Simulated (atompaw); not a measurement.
**A PAW (atompaw) potential for Zn, from input to tests**

Task: generate the file, and judge it by its logarithmic derivatives, its ghosts and its cutoff.

Program: atompaw 4.2.0.5. Reference atom: PBEsol, scalar-relativistic, spherical and spin-unpolarised. All values are calculated.

## (1) The atom and the settings

Typed settings, in words:

* element: zinc (Zn, Z = 30)
* type: PAW
* frozen core: [Ne]
* valence charge: 20
* reference configuration: 3s2 3p6 3d10 4s2 4p0
* partial waves: 3s (bound): rc 0.95 bohr; 4s (bound): rc 1.30 bohr; 3p (bound): rc 0.85 bohr; 4p (bound, empty): rc 1.45 bohr; 3d (bound): rc 1.00 bohr; 3d channel at 3.25 Ry: rc 1.00 bohr; 4f channel at -0.1 Ry: rc 1.35 bohr
* local potential: troulliermartins scheme with l = 4 at 0.5 Ry, radius 1.35 bohr
* core correction: smooth core density matched at 1.35 bohr
* augmentation charge: sinc compensation charge, radius 1.10 bohr; PAW radius 1.45 bohr; waves and projectors: custom polynom vanderbiltortho

## (2) Generation

The input, Zn.input:

```
Zn 30
GGA-PBESOL scalarrelativistic loggrid 1500 logderivrange -11 5 401
4 4 3 0 0 0
4 1 0
0 0 0
c
c
v
v
c
v
v
v
3
1.45 1.10 1.35 1.35
n
n
y
3.25
n
y
-0.1
n
custom polynom vanderbiltortho sinc
4 0.5 troulliermartins
0.95
1.30
0.85
1.45
1.00
1.00
1.35
PWSCFOUT
UPFDX 0.0125d0 UPFXMIN -7.d0 UPFZMESH 30.d0
END
```

The run is started by

```bash
atompaw < Zn.input > Zn.log
```

Output in the file Zn (summary file):

```text
 Completed calculations for Zn (AE)

 Exchange-correlation type: GGA, Perdew-Burke-Ernzerhof modified (PBEsol)

 Radial integration grid is logarithmic 
 r0 =   2.7940573E-04 h =   8.3821719E-03   n =      1500 rmax =   8.0000000E+01

 Scalar relativistic calculation

 AEatom converged in  44 iterations
   nz     =  30.00
   delta  =       1.273166012635E-17

 All Electron Orbital energies:         
  n  l      occupancy      energy
  1  0      2.0000000E+00 -6.9950447E+02
  2  0      2.0000000E+00 -8.5058369E+01
  3  0      2.0000000E+00 -9.4756721E+00
  4  0      2.0000000E+00 -4.4086323E-01
  2  1      6.0000000E+00 -7.3753320E+01
  3  1      6.0000000E+00 -6.1192042E+00
  4  1      0.0000000E+00 -7.9042663E-02
  3  2      1.0000000E+01 -7.4739598E-01

 Total energy
   Total                    :    -3589.20172691634798

 ---
 Completed calculations for Zn (SC)

 Exchange-correlation type: GGA, Perdew-Burke-Ernzerhof modified (PBEsol)

 Radial integration grid is logarithmic 
 r0 =   2.7940573E-04 h =   8.3821719E-03   n =      1500 rmax =   8.0000000E+01

 Scalar relativistic calculation

 SCatom converged in   1 iterations
   nz     =  30.00
   delta  =       9.393904242798E-18

 Valence Electron Orbital energies:         
  n  l      occupancy      energy
   3  0      2.0000000E+00 -9.4756721E+00
   4  0      2.0000000E+00 -4.4086323E-01
   3  1      6.0000000E+00 -6.1192042E+00
   4  1      0.0000000E+00 -7.9042663E-02
   3  2      1.0000000E+01 -7.4739598E-01

 Total energy
   Total                    :    -3589.20172691592870
   Valence                  :     -546.99808921355486

 PAW parameters: 
       lmax =            3
         rc =    1.4552241739300231     
        irc =         1022
   rc_shape =    1.1035001717456321     
    rc_vloc =    1.3608224614126316     
    rc_core =    1.3608224614126316     
   Vloc: Norm-conserving Troullier-Martins with l= 4;e=   5.0000E-01
   Projector type: polynomial pseudization + Vanderbilt ortho.
   Sinc^2 compensation charge shape zeroed at   1.1035E+00

 Number of basis functions     7
 No.   n  nodes  l      Energy         Cp coeff         Occ
  1    3    2    0   -0.9475672E+01  0.4252410E+01  0.2000000E+01
  2    4    3    0   -0.4408632E+00  0.1171336E+02  0.2000000E+01
  3    3    1    1   -0.6119204E+01 -0.9671251E-01  0.6000000E+01
  4    4    2    1   -0.7904266E-01  0.3566110E+02  0.0000000E+00
  5    3    0    2   -0.7473960E+00  0.2171465E+02  0.1000000E+02
  6  999    1    2    0.3250000E+01  0.3052778E+02  0.0000000E+00
  7  999    0    3   -0.1000000E+00 -0.1414181E+03  0.0000000E+00

 Eigenvalues of overlap operator (in the basis of projectors):
    1        5.68049241E-01
    2        5.95736607E-01
    3        2.45753435E+00
    4        1.13237089E+02
    5        3.29329356E+02
    6        7.31231244E+02
    7        8.50048735E+03

 Orbital leakage outside PAW augmentation regions
   orb  is_core?  %out_of_sphere
   1 0    T          -0.00
   2 0    T           0.00
   3 0    F           0.99
   4 0    F          90.47
   2 1    T           0.00
   3 1    F           2.12
   4 1    F          97.76
   3 2    F          13.58

 Summary of PAW energies
   Total valence energy     :   -546.99809430432106
   Smooth energy            :    217.13430880110772
   One center               :   -764.13240310542881
   Smooth kinetic           :    169.99399920737579
   Vloc energy              :     19.48590025125897
   Smooth exch-corr         :    -33.33145321057071
   One-center xc            :   -106.80313345719748
```

It took 5.5 s on 1 thread of Intel Xeon 6975P-C, shared host.

Partial waves on a coarse radial grid (AE all-electron, PS pseudo):

```csv
r (bohr),3d AE,3d PS
0.056,0.0317,0.0017
0.112,0.1556,0.0133
0.167,0.3325,0.0424
0.223,0.5218,0.0956
0.279,0.6906,0.1743
0.335,0.8256,0.2761
0.390,0.9226,0.3927
0.446,0.9875,0.5192
0.502,1.0230,0.6427
0.558,1.0351,0.7523
0.613,1.0296,0.8378
0.669,1.0111,0.8964
0.725,0.9836,0.9247
0.781,0.9500,0.9256
0.837,0.9126,0.9054
0.892,0.8739,0.8726
0.948,0.8336,0.8335
1.004,0.7933,0.7933
1.060,0.7537,0.7537
1.115,0.7157,0.7157
1.171,0.6784,0.6784
1.227,0.6426,0.6426
1.283,0.6083,0.6083
1.338,0.5762,0.5762
1.394,0.5452,0.5452
1.450,0.5158,0.5158
```

## (3) Logarithmic derivatives

Taken from the files of the generation run. The phase is arctan(r·u′/u) with u = r·R, unwrapped, with energies in Ry. A pole is an energy at which the radial function vanishes at the test radius. The pseudo phase is shifted by a multiple of π to meet the all-electron one at the reference energy. Levels narrower than the energy grid can be missing from the poles. The last column is the largest difference on the grid between −1 and +1 Ry.

| channel | radius (bohr) | reference (Ry) | poles AE | poles PS | window around the reference with phases within 0.05 rad (Ry) | largest difference near zero (rad) |
| --- | --- | --- | --- | --- | --- | --- |
| s | 1.46 | -0.44 | -9.17 | -9.17 | the whole range | 0.001 |
| p | 1.46 | -0.08 | -5.66 | -5.66 | below 3.9 | 0.001 |
| d | 1.46 | -0.75 | 0.18 | 0.18 | the whole range | 0.000 |
| f | 1.46 | -0.10 | none | none | the whole range | 0.000 |

Phases (rad) along the scan:

```
E (Ry)    s AE    s PS    d AE    d PS
-11.00   1.253   1.253   1.367   1.367
-10.52   1.183   1.183   1.362   1.362
-10.04   0.927   0.928   1.357   1.357
 -9.56  -1.149  -1.149   1.352   1.352
 -9.08  -1.601  -1.601   1.346   1.346
 -8.60  -1.692  -1.692   1.340   1.340
 -8.12  -1.735  -1.734   1.333   1.333
 -7.64  -1.762  -1.761   1.325   1.325
 -7.16  -1.782  -1.782   1.317   1.317
 -6.68  -1.800  -1.800   1.307   1.307
 -6.20  -1.816  -1.816   1.296   1.296
 -5.72  -1.833  -1.832   1.284   1.284
 -5.24  -1.849  -1.849   1.270   1.270
 -4.76  -1.867  -1.866   1.252   1.252
 -4.28  -1.886  -1.885   1.231   1.231
 -3.80  -1.907  -1.907   1.204   1.204
 -3.32  -1.931  -1.930   1.167   1.167
 -2.84  -1.958  -1.958   1.115   1.115
 -2.36  -1.990  -1.990   1.030   1.030
 -1.88  -2.028  -2.028   0.866   0.866
 -1.40  -2.075  -2.074   0.438   0.438
 -0.92  -2.132  -2.132  -0.636  -0.636
 -0.44  -2.206  -2.206  -1.299  -1.299
  0.04  -2.303  -2.303  -1.531  -1.531
  0.52  -2.433  -2.433  -1.645  -1.645
  1.00  -2.611  -2.610  -1.717  -1.717
  1.48  -2.848  -2.847  -1.772  -1.772
  1.96  -3.143  -3.140  -1.821  -1.821
  2.44  -3.457  -3.452  -1.867  -1.867
  2.92  -3.735  -3.730  -1.917  -1.917
  3.40  -3.953  -3.948  -1.972  -1.972
  3.88  -4.114  -4.109  -2.037  -2.037
  4.36  -4.232  -4.228  -2.119  -2.119
  4.84  -4.321  -4.316  -2.226  -2.226
```

## (4) Cutoff and ghost test in a Bessel basis

This step uses the generator's waves and projectors in a separate script. Basis: spherical Bessel functions vanishing at 20 bohr, q² up to the cutoff; potential fixed at the reference.

All-electron valence levels (Ry): 3s -9.4757, 4s -0.4409, 3p -6.1192, 4p -0.0790, 3d -0.7474. The lowest levels of each channel (Ry) by cutoff; the last column sums, over occupied levels, occupation times the distance from the level at 400 Ry. A positive value at high cutoff is not a bound level.

```csv
cutoff (Ry),s #1,s #2,p #1,p #2,d #1,f #1,Σ f·Δε (mRy)
8,-5.1857,-0.2394,-0.0738,0.0520,0.0668,0.1146,53396.9
18,-8.5429,-0.4175,-0.0812,0.0506,0.0666,0.1146,46280.1
35,-9.4366,-0.4406,-4.1801,-0.0789,0.0656,0.1146,19843.4
55,-9.4748,-0.4408,-5.9204,-0.0790,-0.4708,0.1146,3960.7
80,-9.4752,-0.4409,-6.1093,-0.0790,-0.7276,0.1146,257.8
120,-9.4756,-0.4409,-6.1176,-0.0790,-0.7438,0.1146,45.8
160,-9.4757,-0.4409,-6.1188,-0.0790,-0.7468,0.1146,8.7
200,-9.4757,-0.4409,-6.1191,-0.0790,-0.7471,0.1146,2.8
260,-9.4757,-0.4409,-6.1192,-0.0790,-0.7473,0.1146,0.8
350,-9.4757,-0.4409,-6.1192,-0.0790,-0.7474,0.1146,0.1
400,-9.4757,-0.4409,-6.1192,-0.0790,-0.7474,0.1146,0.0
```

The sum stays within 10 mRy from 160 Ry and within 1 mRy from 260 Ry. The sum leaves out empty levels, which can need more. Ghost test: no level below the all-electron spectrum of its channel (s, p, d, f tested).

## (5) Summary of results

| quantity | value |
| --- | --- |
| cutoffs for 10 and 1 mRy, occupied levels | 160 Ry and 260 Ry |
| bound ghosts | none found |
| largest phase difference near zero energy, channels read | 0.001 rad |
| lowest eigenvalue of the overlap (Bessel basis) | 0.382 (s) |
| share of valence orbitals outside the PAW sphere | 3s 1 %, 4s 90 %, 3p 2 %, 4p 98 %, 3d 14 % |
| UPF file | written |

In words: It counts as very hard, with 160 Ry needed at the looser tolerance. No bound ghost shows below the valence levels. Near zero energy the phases of the channels with partial waves agree within 0.001 rad.
